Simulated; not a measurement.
# CdMo: what a guessed cell relaxes into

Aim: relax a trial structure of CdMo and see where it ends.

Computed with an electronic-structure code (DFT PBE, scalar-relativistic, plane waves, PAW, unless a step's input says otherwise).

1 further run of the same task is left out (it didn't finish).

## Step 1: The starting structure

The structure is cubic, space group Pm-3m (No. 221). Conventional cell: a = 3.615 Å, b = 3.615 Å, c = 3.615 Å, α = 90.00°, β = 90.00°, γ = 90.00°. Cd (site symmetry m-3m) has 8 Mo at 3.13 Å as nearest neighbours. Mo (site symmetry m-3m) is surrounded by 8 Cd at 3.13 Å.

As a file:

```xyz
2
Lattice="3.6155 0.0000 0.0000 0.0000 3.6155 0.0000 0.0000 0.0000 3.6155" Properties=species:S:1:pos:R:3 pbc="T T T"
Cd    0.0000    0.0000    0.0000
Mo    1.8077    1.8077    1.8077
```

Recipe of the guess: random cell by space group and Wyckoff sites (Pm-3m, No. 221). The dimensions are guesses.

## Step 2: Probe: one point on a coarse mesh

Contents of input.yaml:

```yaml
crystal:
  lattice:
    - [3.6154991, 0.0, 0.0]
    - [0.0, 3.6154991, 0.0]
    - [0.0, 0.0, 3.6154991]
  atoms:
    - { symbol: Cd, position: [0.0, 0.0, 0.0] }
    - { symbol: Mo, position: [0.5, 0.5, 0.5] }
basis:
  ecutwfc: 420
kpoints:
  mp_grid: { grid: [6, 6, 6] }
hamiltonian:
  xc: pbe
scf:
  occupations: { method: gaussian, width: 0.1 }
  lower_state_search: "off"
output:
  forces: true
  stress: true
  eigenvalues: true
```

On the command line:

```
$ dft run input.yaml --threads 1 --pin off --max-ram 2048MiB --backend cpu --events-out ev --progress --plain --runs-dir out
```

Log, shortened:

```text
Warning: RAYON_NUM_THREADS=1 ignored (pool sized by the plan → 1); use --threads N
[...]
Pseudopotentials: kind: paw
Pseudopotential: Cd, paw, valence charge 20, recommended cutoff 420 eV (normal), Cd.paw
Pseudopotential: Mo, paw, valence charge 14, recommended cutoff 420 eV (normal), Mo.paw
Functional definition: PBE
[...]
Crystal: 2 atoms, lattice volume = 47.261 Å³
Basis set: ecut = 420 eV, 925 PW (Γ), exchange–correlation on 50×50×50 points (8 copies of the dense FFT grid, shifted against one another)
Bands: 21, of which v1, the nominal top of the filled ones, is band 17 counted from 1 (16 counted from 0)
Symmetry: 48 space group operations
Space group: Pm-3m (ITA 221), of the structure as read, at distance tolerance 3.6e-5 Å
k-points: 20 of 216
[...]
SCF iter   1: F=—  HF=-13207.782475 eV  |F-HF|=—  |Δ(HF+E_count)|=         —  Δρ=3.00e-3  dr2=3.28e-3  ethr=1.77e-3  ⟨swp⟩=5.3  Hψ=1636  notcnv=0
[...]
SCF iter   6: F=-13207.783180 eV  HF=-13207.783180 eV  |F-HF|=6.13e-9  |Δ(HF+E_count)|=   2.13e-8  Δρ=3.33e-6  dr2=8.14e-9  ethr=1.59e-10  ⟨swp⟩=2.5  Hψ=1494  notcnv=0
[...]
SCF converged after 6 iterations
Free energy (F): -13207.783180 eV
[...]
E sigma→0 (E₀):  -13207.775182 eV
Entropy (-TS):   -0.015995 eV (-7.998 meV/atom)
Fermi energy:    12.396833 eV
[...]
--- Forces (eV/Å), atoms counted from 1 ---
  atom   1  Cd    -0.00000000     0.00000000     0.00000000
  atom   2  Mo     0.00000000     0.00000000     0.00000000
[...]
--- Stress (GPa, compression-positive) ---
      -20.622894       0.000000       0.000000
        0.000000     -20.622894       0.000000
        0.000000       0.000000     -20.622894
  P = ⅓ Tr σ = -20.6229 GPa (-206.229 kbar)
--- Band table (eV; the first three rows and the last of 20) ---
  k-point 0: bands = ["-89.6225", "-50.6617", "-50.6617", "-50.6617", "-48.6452", "-22.6412", "-22.6412", "-22.6412", "4.2484", "4.2484", "4.6004", "4.6004", "4.6004", "5.7946", "11.3005", "11.3005", "13.1996", "13.1996", "13.1996", "17.6081", "17.6081"]
[...]
```

Wall time 1.9 s (1 thread of Arm Neoverse V1, shared host); peak memory 0.29 GiB.

Read-out: pressure -20.6 GPa, largest force 0.00 eV/Å, gap on this mesh none (metal). A guess like this is first relaxed loosely on the coarse mesh.

## Step 3: Coarse relaxation

input.yaml, as its differences from that of step 2:

```diff
@@ -21 +21,6 @@
   eigenvalues: true
+relax:
+  adjacent_minimum: "off"
+  f_tol: 0.04
+  max_steps: 70
+  cell: { stress_tol: 0.4 }
```

On the command line:

```
$ dft run input.yaml --threads 1 --pin off --max-ram 2048MiB --backend cpu --events-out ev --progress --plain --runs-dir out
```

Log:

```text
Warning: RAYON_NUM_THREADS=1 ignored (pool sized by the plan → 1); use --threads N
Engine: dft, aarch64-unknown-linux-gnu
[... 4 set-up lines as earlier in the session ...]
  parameter kappa = 0.804
  parameter beta = 0.06672455060314922
  exchange = pbe_x(kappa = kappa, mu = beta*pi^2/3)
  correlation = pbe_c(beta = beta)
Crystal: 2 atoms, lattice volume = 47.261 Å³
Basis set: ecut = 420 eV, 925 PW (Γ), exchange–correlation on 50×50×50 points (8 copies of the dense FFT grid, shifted against one another)
Bands: 21, of which v1, the nominal top of the filled ones, is band 17 counted from 1 (16 counted from 0)
[... 2 set-up lines as earlier in the session ...]
k-points: 20 of 216
Non-local potential: Cd, projectors of the file, l = 0: 3, l = 1: 2, l = 2: 2, l = 3: 1
Non-local potential: Mo, projectors of the file, l = 0: 3, l = 1: 2, l = 2: 2, l = 3: 1
PAW form: soft (Blöchl's): semilocal exchange-correlation on the pseudo side does not see the compensation charge
PAW one-centre angular grid: Cd, 590 points (default); XC on 64 Gauss nodes
PAW one-centre angular grid: Mo, 590 points (default); XC on 64 Gauss nodes
Initial density: superposition of atomic densities (neutral atoms: chi_scale 0, normalization atom), corrected by the library's trained network
Initial wavefunctions: pseudopotential atomic-orbital guess
Functional: x = pbe(κ = 0.804, μ = 0.2195149727645171), c = pbe(β = 0.06672455060314922)
SCF iter   1: F=—  HF=-13207.782475 eV  |F-HF|=—  |Δ(HF+E_count)|=         —  Δρ=3.00e-3  dr2=3.28e-3  ethr=1.77e-3  ⟨swp⟩=5.3  Hψ=1636  notcnv=0
preconditioner: auto → Kerker (q_TF=auto, 2.583 Å⁻¹)  [metal: Δε(μ)=0.049 eV  Ē_g=7.379 eV  σ=0.100 eV  W_gap=0.27  n_scr=18 (ndim 8)  ℏωp=22.9 eV  f_vac=0.000  D(μ)=3.17/eV (n_scr^D=32)]
SCF iter   2: F=—  HF=-13207.783230 eV  |F-HF|=—  |Δ(HF+E_count)|=   7.54e-4  Δρ=1.59e-3  dr2=6.35e-4  ethr=9.65e-6  ⟨swp⟩=2.5  Hψ=746  notcnv=0
SCF iter   3: F=—  HF=-13207.783176 eV  |F-HF|=—  |Δ(HF+E_count)|=   5.41e-5  Δρ=4.42e-4  dr2=6.94e-5  ethr=1.87e-6  ⟨swp⟩=1.0  Hψ=417  notcnv=0
SCF iter   4: F=—  HF=-13207.783178 eV  |F-HF|=—  |Δ(HF+E_count)|=   2.64e-6  Δρ=1.00e-4  dr2=2.83e-6  ethr=2.04e-7  ⟨swp⟩=1.6  Hψ=442  notcnv=0
iter 5 did not close the SCF: its close was put off for the readings that it lacked (scf_convergence_deferred on its scf_iter line)
SCF iter   5: F=-13207.783180 eV  HF=-13207.783180 eV  |F-HF|=6.73e-9  |Δ(HF+E_count)|=   1.30e-6  Δρ=1.43e-5  dr2=5.40e-8  ethr=8.32e-9  ⟨swp⟩=2.0  Hψ=487  notcnv=0
SCF iter   6: F=-13207.783180 eV  HF=-13207.783180 eV  |F-HF|=6.13e-9  |Δ(HF+E_count)|=   2.13e-8  Δρ=3.33e-6  dr2=8.14e-9  ethr=1.59e-10  ⟨swp⟩=2.5  Hψ=1494  notcnv=0
SCF 1 converged in 6 iterations: F = -13207.783180 eV  dr2 = 8.14e-9
relax step   1: F+E_penalty+E_count = -13207.78317960 eV  Δ(F+E_penalty+E_count) = +0.000e0 eV  max|allowed force component| = 3.418e-29 eV/Å  Δτ_max = 0.0000 Å  P = -20.623 GPa  Ω = 47.261 Å³  (6 SCF iters, dr2 threshold 1.00e-7 eV, accepted)
Crystal: 2 atoms, lattice volume = 40.681 Å³
Basis set: ecut = 420 eV, 799 PW (Γ), exchange–correlation on 50×50×50 points (8 copies of the dense FFT grid, shifted against one another)
Initial density: handed on by an earlier stage of this run
Initial wavefunctions: those handed on with the density
iter 1 solved again at ethr=2.21e-4 eV; its pass at ethr=3.10e-3 eV (dr2=7.52e-2 eV) is discarded
SCF iter   1: F=—  HF=-13208.553657 eV  |F-HF|=—  |Δ(HF+E_count)|=         —  Δρ=1.16e-2  dr2=7.67e-2  ethr=2.21e-4  ⟨swp⟩=1.0  Hψ=2168  notcnv=0
preconditioner: auto → Kerker (q_TF=auto, 2.648 Å⁻¹)  [metal: Δε(μ)=0.058 eV  Ē_g=8.089 eV  σ=0.100 eV  W_gap=0.32  n_scr=18 (ndim 8)  ℏωp=24.7 eV  f_vac=0.000  D(μ)=2.56/eV (n_scr^D=26)]
SCF iter   2: F=—  HF=-13208.536432 eV  |F-HF|=—  |Δ(HF+E_count)|=   1.72e-2  Δρ=5.11e-3  dr2=1.25e-2  ethr=2.21e-4  ⟨swp⟩=2.0  Hψ=513  notcnv=0
SCF iter   3: F=—  HF=-13208.533976 eV  |F-HF|=—  |Δ(HF+E_count)|=   2.46e-3  Δρ=1.53e-3  dr2=6.05e-4  ethr=3.67e-5  ⟨swp⟩=2.3  Hψ=567  notcnv=0
SCF iter   4: F=—  HF=-13208.534033 eV  |F-HF|=—  |Δ(HF+E_count)|=   5.74e-5  Δρ=2.60e-4  dr2=2.28e-5  ethr=1.78e-6  ⟨swp⟩=2.0  Hψ=722  notcnv=0
SCF iter   5: F=—  HF=-13208.534091 eV  |F-HF|=—  |Δ(HF+E_count)|=   5.76e-5  Δρ=1.20e-4  dr2=3.54e-6  ethr=6.70e-8  ⟨swp⟩=2.0  Hψ=665  notcnv=0
SCF iter   6: F=-13208.534091 eV  HF=-13208.534091 eV  |F-HF|=3.03e-8  |Δ(HF+E_count)|=   1.14e-7  Δρ=2.09e-5  dr2=1.71e-7  ethr=5.88e-10  ⟨swp⟩=3.4  Hψ=1836  notcnv=0
SCF 2 converged in 6 iterations: F = -13208.534091 eV  dr2 = 1.71e-7
relax step   2: F+E_penalty+E_count = -13208.53409087 eV  Δ(F+E_penalty+E_count) = -7.509e-1 eV  max|allowed force component| = 1.670e-29 eV/Å  Δτ_max = 0.0000 Å  P = -14.491 GPa  Ω = 40.681 Å³  energy of the carried Pulay correction = +1.756e-3 eV  (6 SCF iters, dr2 threshold 2.00e-7 eV, accepted)
Crystal: 2 atoms, lattice volume = 34.741 Å³
Basis set: ecut = 420 eV, 691 PW (Γ), exchange–correlation on 50×50×50 points (8 copies of the dense FFT grid, shifted against one another)
iter 1 solved again at ethr=1.34e-4 eV; its pass at ethr=3.10e-3 eV (dr2=4.54e-2 eV) is discarded
SCF iter   1: F=—  HF=-13208.819579 eV  |F-HF|=—  |Δ(HF+E_count)|=         —  Δρ=1.15e-2  dr2=4.60e-2  ethr=1.34e-4  ⟨swp⟩=1.0  Hψ=2192  notcnv=0
preconditioner: auto → none  [metal: Δε(μ)=0.083 eV  Ē_g=8.959 eV  σ=0.100 eV  W_gap=0.43  n_scr=6 (ndim 8)  ℏωp=26.7 eV  f_vac=0.000  D(μ)=1.80/eV (n_scr^D=18)]
SCF iter   2: F=—  HF=-13208.806699 eV  |F-HF|=—  |Δ(HF+E_count)|=   1.29e-2  Δρ=3.88e-3  dr2=3.52e-3  ethr=1.34e-4  ⟨swp⟩=2.0  Hψ=658  notcnv=0
SCF iter   3: F=—  HF=-13208.806112 eV  |F-HF|=—  |Δ(HF+E_count)|=   5.86e-4  Δρ=1.46e-3  dr2=4.27e-4  ethr=1.03e-5  ⟨swp⟩=2.2  Hψ=673  notcnv=0
SCF iter   4: F=—  HF=-13208.806076 eV  |F-HF|=—  |Δ(HF+E_count)|=   3.59e-5  Δρ=2.57e-4  dr2=1.33e-5  ethr=1.26e-6  ⟨swp⟩=2.1  Hψ=524  notcnv=0
SCF iter   5: F=—  HF=-13208.806091 eV  |F-HF|=—  |Δ(HF+E_count)|=   1.45e-5  Δρ=5.84e-5  dr2=2.63e-7  ethr=3.90e-8  ⟨swp⟩=2.4  Hψ=659  notcnv=0
SCF iter   6: F=-13208.806091 eV  HF=-13208.806091 eV  |F-HF|=3.95e-9  |Δ(HF+E_count)|=   1.88e-7  Δρ=6.99e-6  dr2=6.14e-9  ethr=5.88e-10  ⟨swp⟩=5.1  Hψ=1736  notcnv=0
SCF 3 converged in 6 iterations: F = -13208.806091 eV  dr2 = 6.14e-9
relax step   3: F+E_penalty+E_count = -13208.80609080 eV  Δ(F+E_penalty+E_count) = -2.720e-1 eV  max|allowed force component| = 5.029e-30 eV/Å  Δτ_max = 0.0000 Å  P = +2.779 GPa  Ω = 34.741 Å³  energy of the carried Pulay correction = +3.584e-3 eV  (6 SCF iters, dr2 threshold 2.00e-7 eV, accepted)
Crystal: 2 atoms, lattice volume = 35.577 Å³
Basis set: ecut = 420 eV, 739 PW (Γ), exchange–correlation on 50×50×50 points (8 copies of the dense FFT grid, shifted against one another)
iter 1 solved again at ethr=3.07e-6 eV; its pass at ethr=3.10e-3 eV (dr2=1.04e-3 eV) is discarded
SCF iter   1: F=—  HF=-13208.811010 eV  |F-HF|=—  |Δ(HF+E_count)|=         —  Δρ=1.78e-3  dr2=1.08e-3  ethr=3.07e-6  ⟨swp⟩=1.0  Hψ=2152  notcnv=0
preconditioner: auto → Kerker (q_TF=auto, 2.708 Å⁻¹)  [metal: Δε(μ)=0.085 eV  Ē_g=8.848 eV  σ=0.100 eV  W_gap=0.44  n_scr=18 (ndim 8)  ℏωp=26.4 eV  f_vac=0.000  D(μ)=1.84/eV (n_scr^D=18)]
SCF iter   2: F=—  HF=-13208.810759 eV  |F-HF|=—  |Δ(HF+E_count)|=   2.51e-4  Δρ=8.43e-4  dr2=2.38e-4  ethr=3.07e-6  ⟨swp⟩=2.0  Hψ=522  notcnv=0
SCF iter   3: F=—  HF=-13208.810702 eV  |F-HF|=—  |Δ(HF+E_count)|=   5.67e-5  Δρ=2.48e-4  dr2=1.62e-5  ethr=7.00e-7  ⟨swp⟩=2.0  Hψ=584  notcnv=0
SCF iter   4: F=—  HF=-13208.810731 eV  |F-HF|=—  |Δ(HF+E_count)|=   2.82e-5  Δρ=6.88e-5  dr2=1.06e-6  ethr=4.75e-8  ⟨swp⟩=2.0  Hψ=518  notcnv=0
SCF iter   5: F=-13208.810731 eV  HF=-13208.810731 eV  |F-HF|=1.27e-8  |Δ(HF+E_count)|=   3.72e-8  Δρ=1.45e-5  dr2=4.06e-8  ethr=5.88e-10  ⟨swp⟩=5.1  Hψ=1784  notcnv=0
SCF 4 converged in 5 iterations: F = -13208.810731 eV  dr2 = 4.06e-8
relax step   4: F+E_penalty+E_count = -13208.81073069 eV  Δ(F+E_penalty+E_count) = -4.640e-3 eV  max|allowed force component| = 5.029e-30 eV/Å  Δτ_max = 0.0000 Å  P = -0.812 GPa  Ω = 35.577 Å³  energy of the carried Pulay correction = +3.311e-3 eV  (5 SCF iters, dr2 threshold 2.00e-7 eV, accepted)
Crystal: 2 atoms, lattice volume = 35.380 Å³
iter 1 solved again at ethr=1.13e-7 eV; its pass at ethr=3.10e-3 eV (dr2=3.86e-5 eV) is discarded
SCF iter   1: F=—  HF=-13208.811315 eV  |F-HF|=—  |Δ(HF+E_count)|=         —  Δρ=4.18e-4  dr2=5.86e-5  ethr=1.13e-7  ⟨swp⟩=2.0  Hψ=2099  notcnv=0
preconditioner: auto → Kerker (q_TF=auto, 2.710 Å⁻¹)  [metal: Δε(μ)=0.085 eV  Ē_g=8.870 eV  σ=0.100 eV  W_gap=0.44  n_scr=18 (ndim 8)  ℏωp=26.5 eV  f_vac=0.000  D(μ)=1.82/eV (n_scr^D=18)]
SCF iter   2: F=—  HF=-13208.811305 eV  |F-HF|=—  |Δ(HF+E_count)|=   1.07e-5  Δρ=1.95e-4  dr2=1.23e-5  ethr=1.13e-7  ⟨swp⟩=2.1  Hψ=551  notcnv=0
SCF iter   3: F=—  HF=-13208.811302 eV  |F-HF|=—  |Δ(HF+E_count)|=   2.89e-6  Δρ=5.71e-5  dr2=8.76e-7  ethr=3.61e-8  ⟨swp⟩=2.0  Hψ=575  notcnv=0
SCF iter   4: F=-13208.811302 eV  HF=-13208.811302 eV  |F-HF|=7.64e-9  |Δ(HF+E_count)|=   6.12e-9  Δρ=1.57e-5  dr2=4.87e-8  ethr=5.88e-10  ⟨swp⟩=4.5  Hψ=1488  notcnv=0
SCF 5 converged in 4 iterations: F = -13208.811302 eV  dr2 = 4.87e-8
relax step   5: F+E_penalty+E_count = -13208.81130182 eV  Δ(F+E_penalty+E_count) = -5.711e-4 eV  max|allowed force component| = 1.427e-29 eV/Å  Δτ_max = 0.0000 Å  P = -0.010 GPa  Ω = 35.380 Å³  energy of the carried Pulay correction = +3.375e-3 eV  (4 SCF iters, dr2 threshold 2.00e-7 eV, accepted)
Basis set: ecut = 420 eV, 739 PW (Γ), exchange–correlation on 48×48×48 points (8 copies of the dense FFT grid, shifted against one another)
Initial wavefunctions: pseudopotential atomic-orbital guess (no wavefunctions were taken with the density)
iter 1 solved again at ethr=4.50e-8 eV; its pass at ethr=3.10e-3 eV (dr2=1.53e-5 eV) is discarded
SCF iter   1: F=—  HF=-13208.808705 eV  |F-HF|=—  |Δ(HF+E_count)|=         —  Δρ=5.56e-4  dr2=1.61e-5  ethr=4.50e-8  ⟨swp⟩=3.0  Hψ=2788  notcnv=0
preconditioner: auto → Kerker (q_TF=auto, 2.710 Å⁻¹)  [metal: Δε(μ)=0.085 eV  Ē_g=8.873 eV  σ=0.100 eV  W_gap=0.44  n_scr=18 (ndim 8)  ℏωp=26.5 eV  f_vac=0.000  D(μ)=1.82/eV (n_scr^D=18)]
SCF iter   2: F=—  HF=-13208.808738 eV  |F-HF|=—  |Δ(HF+E_count)|=   3.24e-5  Δρ=2.80e-4  dr2=4.62e-6  ethr=4.50e-8  ⟨swp⟩=2.0  Hψ=660  notcnv=0
SCF iter   3: F=—  HF=-13208.808722 eV  |F-HF|=—  |Δ(HF+E_count)|=   1.52e-5  Δρ=6.61e-5  dr2=3.20e-7  ethr=1.36e-8  ⟨swp⟩=2.9  Hψ=696  notcnv=0
SCF iter   4: F=—  HF=-13208.808763 eV  |F-HF|=—  |Δ(HF+E_count)|=   4.05e-5  Δρ=6.60e-6  dr2=5.82e-9  ethr=9.42e-10  ⟨swp⟩=2.0  Hψ=558  notcnv=0
SCF iter   5: F=-13208.808763 eV  HF=-13208.808763 eV  |F-HF|=6.37e-11  |Δ(HF+E_count)|=   3.97e-9  Δρ=9.31e-7  dr2=1.98e-10  ethr=3.76e-12  ⟨swp⟩=4.0  Hψ=1357  notcnv=0
SCF 6 converged in 5 iterations: F = -13208.808763 eV  dr2 = 1.98e-10
relax step   6: F+E_penalty+E_count = -13208.80876278 eV  Δ(F+E_penalty+E_count) = +2.539e-3 eV  max|allowed force component| = 1.154e-29 eV/Å  Δτ_max = 0.0000 Å  P = -0.047 GPa  Ω = 35.380 Å³  stress off target by 4.69e-2 GPa  SCF on the basis re-selected at this cell (its energy is not comparable with the rows above)  (5 SCF iters)
basis re-selected at this cell: Δ(F+E_penalty+E_count) = +2.539e-3 eV, ΔP = -0.037 GPa vs the last step (what re-selecting the basis moved, of the pressure what is left beyond the Pulay correction that the steps carried, after the strain that the cell walked since its last selection, with what the two solves' SCF thresholds leave and, on support functions, any second-order correction that the steps lacked; it is no measure of the basis error at this ecutwfc). The dense FFT grid was sized anew with the basis: this SCF ran on 24×24×24 points, the steps before it on 25×25×25, so part of this shift can come from that change (see relax.cell in the input reference). This SCF's stress stands 4.69e-2 GPa from its target on what of the cell is left free (relax.cell.stress_tol is 4.00e-1 GPa) and its largest allowed force component is 1.15e-29 eV/Å (relax.f_tol is 4.00e-2 eV/Å): within both
SCF converged after 5 iterations
Free energy (F): -13208.808763 eV
Harris-Foulkes:  -13208.808763 eV  (|F-HF|=6.37e-11)
Internal energy: -13208.799680 eV  (E = F + TS)
E sigma→0 (E₀):  -13208.804221 eV
Entropy (-TS):   -0.009083 eV (-4.542 meV/atom)
Fermi energy:    17.901142 eV
--- Per-component energies (eV) ---
  E_band       = -410.866006
  E_kinetic    = 944.403711
  E_local      = -3584.696281  (includes V_loc(G=0)·N_el)
  E_nonlocal   = 174.793033
  E_hartree    = 1592.048355
  E_xc         = -360.452129
  E_vxc        = -451.038967  (∫ρ·V_xc dr)
  E_paw        = -7281.296414  (= ΣΔE_a)
  E_vpaw       = -678.424423  (= ΣTr[D̂ρ^β])
  E_aug_tail   = 0.000045  (compensation charges beyond the density's cutoff)
  E_ewald      = -4693.600000
  E_smearing   = -0.009083  (= −TS)
  E_closure    = -0.000000  (closes the sum)
  Σ components = -13208.808763   (vs F -13208.808763, Δ=0.00e0)
--- Forces (eV/Å), atoms counted from 1 ---
  atom   1  Cd    -0.00000000    -0.00000000    -0.00000000
  atom   2  Mo    -0.00000000     0.00000000    -0.00000000
  max |Σ_I F_I| component: 2.32e-29 eV/Å
--- Stress (GPa, compression-positive) ---
       -0.046916      -0.000000      -0.000000
       -0.000000      -0.046916       0.000000
       -0.000000       0.000000      -0.046916
  P = ⅓ Tr σ = -0.0469 GPa (-0.469 kbar)
--- Band table (eV; the first three rows and the last of 20) ---
  k-point 0: bands = ["-84.5434", "-45.5775", "-45.5775", "-45.5775", "-42.9263", "-16.9192", "-16.9192", "-16.9192", "8.8682", "8.8682", "9.6436", "9.6436", "9.6436", "9.7215", "16.4072", "16.4072", "19.2579", "19.2579", "19.2579", "24.1671", "24.1671"]
  k-point 1: bands = ["-84.5433", "-45.5804", "-45.5772", "-45.5772", "-42.9228", "-16.9630", "-16.9163", "-16.9163", "8.9271", "9.0279", "9.6081", "9.6081", "9.6693", "10.2067", "16.3296", "16.4709", "18.5939", "18.5939", "19.1942", "22.4646", "25.3928"]
  k-point 2: bands = ["-84.5431", "-45.5863", "-45.5768", "-45.5768", "-42.9157", "-17.0496", "-16.9105", "-16.9105", "9.0494", "9.3310", "9.5389", "9.5389", "9.7214", "11.6131", "15.8247", "16.1671", "17.6652", "17.6652", "19.0665", "20.7863", "28.0082"]
  k-point 19: bands = ["-84.5421", "-45.5858", "-45.5858", "-45.5858", "-42.8918", "-17.0547", "-17.0547", "-17.0547", "9.1882", "9.1882", "9.1882", "10.1326", "10.1326", "14.8023", "14.8023", "14.8023", "20.1780", "20.1780", "20.6267", "23.9912", "23.9912"]
--- Relaxed structure (5 steps of the walk, 5 accepted, 1 SCFs on fresh bases) ---
  F+E_penalty+E_count = -13208.80876278 eV   max|allowed force component| = 1.154e-29 eV/Å   (the final SCF, on the basis selected at the relaxed cell)
  cell:  # Å, volume = 35.3800 Å³
    - [3.2828612190569064, -3.1296361596292576e-33, 2.5197583439066333e-33]
    - [-3.1296361596292576e-33, 3.282861219056906, -2.5679065925163143e-34]
    - [2.5197583439066333e-33, -2.5679065925163143e-34, 3.282861219056906]
  atoms:
    - { symbol: Cd, position: [2.885388778601048e-35, 8.323236861493589e-37, 5.046626551291186e-48] }
    - { symbol: Mo, position: [0.5000000000000001, 0.5, 0.5] }
```

It took 8.8 s on 1 thread of Arm Neoverse V1, shared host; peak memory 0.31 GiB.

Step by step:

```csv
step,energy from step 1 (eV/cell),largest force component (eV/Å),pressure (GPa),volume (Å³)
1,0.0000,0.0000,-20.62,47.26
2,-0.7509,0.0000,-14.49,40.68
3,-1.0229,0.0000,2.78,34.74
4,-1.0276,0.0000,-0.81,35.58
5,-1.0281,0.0000,-0.01,35.38
6,-1.0256,0.0000,-0.05,35.38
```

Step 1 is the start. Step 6 repeats the geometry before it on a plane-wave basis chosen anew for that cell, so its energy need not be comparable with the rows above.

|  | before | after | change |
| --- | --- | --- | --- |
| a (Å) | 3.615 | 3.283 | -9.2 % |
| b (Å) | 3.615 | 3.283 | -9.2 % |
| c (Å) | 3.615 | 3.283 | -9.2 % |
| volume (Å³/atom) | 23.63 | 17.69 | -25.1 % |
| shortest distance (Å) | 3.131 | 2.843 | -9.2 % |
| space group (0.01 Å) | Pm-3m | Pm-3m | same |

The run keeps the 48 symmetry operations of the start, so it could not have lowered the symmetry.

## Step 4: Spin check on a coarse mesh

Contents of input.yaml:

```yaml
crystal:
  lattice:
    - [3.2828612191, 0.0, 0.0]
    - [0.0, 3.2828612191, 0.0]
    - [0.0, 0.0, 3.2828612191]
  atoms:
    - { symbol: Cd, position: [0.0, 0.0, 0.0] }
    - { symbol: Mo, position: [0.5, 0.5, 0.5], spin: 1.0 }
basis:
  ecutwfc: 420
kpoints:
  mp_grid: { grid: [6, 6, 6] }
hamiltonian:
  xc: pbe
scf:
  occupations: { method: gaussian, width: 0.1 }
  lower_state_search: "off"
output:
  forces: true
  stress: true
  eigenvalues: true
  populations: true
magnetization:
  spin_polarized: true
```

On the command line:

```
$ dft run input.yaml --threads 1 --pin off --max-ram 2048MiB --backend cpu --events-out ev --progress --plain --runs-dir out
```

Log, shortened:

```text
[...]
SCF converged after 15 iterations
Magnetization: 0.0000 μB (17.0000 up, 17.0000 down)
Absolute magnetization: 0.0000 μB (∫|ρ↑−ρ↓|, with the PAW one-centre terms)
Spin contamination: 0.0000 ħ² per cell (⟨S²⟩ above its minimum at these occupations)
Per-site moments (μB) at R_I (Å): [(-2.4906770436326323e-9, 1.1727545002962327), (2.052173863111201e-6, 1.1727545002962327)]
Free energy (F): -13208.808763 eV
[...]
E sigma→0 (E₀):  -13208.804221 eV
Entropy (-TS):   -0.009083 eV (-4.542 meV/atom)
Fermi energy:    17.901139 eV
[...]
--- Forces (eV/Å), atoms counted from 1 ---
  atom   1  Cd    -0.00000000     0.00000000     0.00000000
  atom   2  Mo     0.00000000    -0.00000000     0.00000000
[...]
--- Stress (GPa, compression-positive) ---
       -0.046936       0.000000       0.000000
        0.000000      -0.046936      -0.000000
        0.000000      -0.000000      -0.046936
  P = ⅓ Tr σ = -0.0469 GPa (-0.469 kbar)
--- Band table (eV; the first three rows and the last of 40) ---
  k-point 0 ↑: bands = ["-84.5434", "-45.5775", "-45.5775", "-45.5775", "-42.9263", "-16.9192", "-16.9192", "-16.9192", "8.8682", "8.8682", "9.6436", "9.6436", "9.6436", "9.7215", "16.4072", "16.4072", "19.2578", "19.2578", "19.2578", "24.1671", "24.1671", "24.1671"]
[...]
--- Löwdin populations: 2 sites ---
  site symbol       q [e]    m [muB]
     0     Cd     18.9392    -0.0000
     1     Mo     14.5902     0.0000
  spilling = 0.013842 (of n_electrons = 34.000000)
```

Run time: 3.9 s. Hardware: 1 thread of Arm Neoverse V1, shared host; peak memory 0.29 GiB.

Site by site:

| atom | Löwdin electrons |
| --- | --- |
| Cd1 | 18.94 |
| Mo2 | 14.59 |

The Löwdin counts miss 0.47 of the 34 electrons, which the atomic orbitals do not span, so they are no charges.

The same cell is solved with trial moments on Mo. The largest site moment that stays is 0.00 μB and the cell's total 0.00 μB. The workflow keeps spin only above 0.25 μB on a site, so the next run goes without spin.

[end of part 1 of 2]
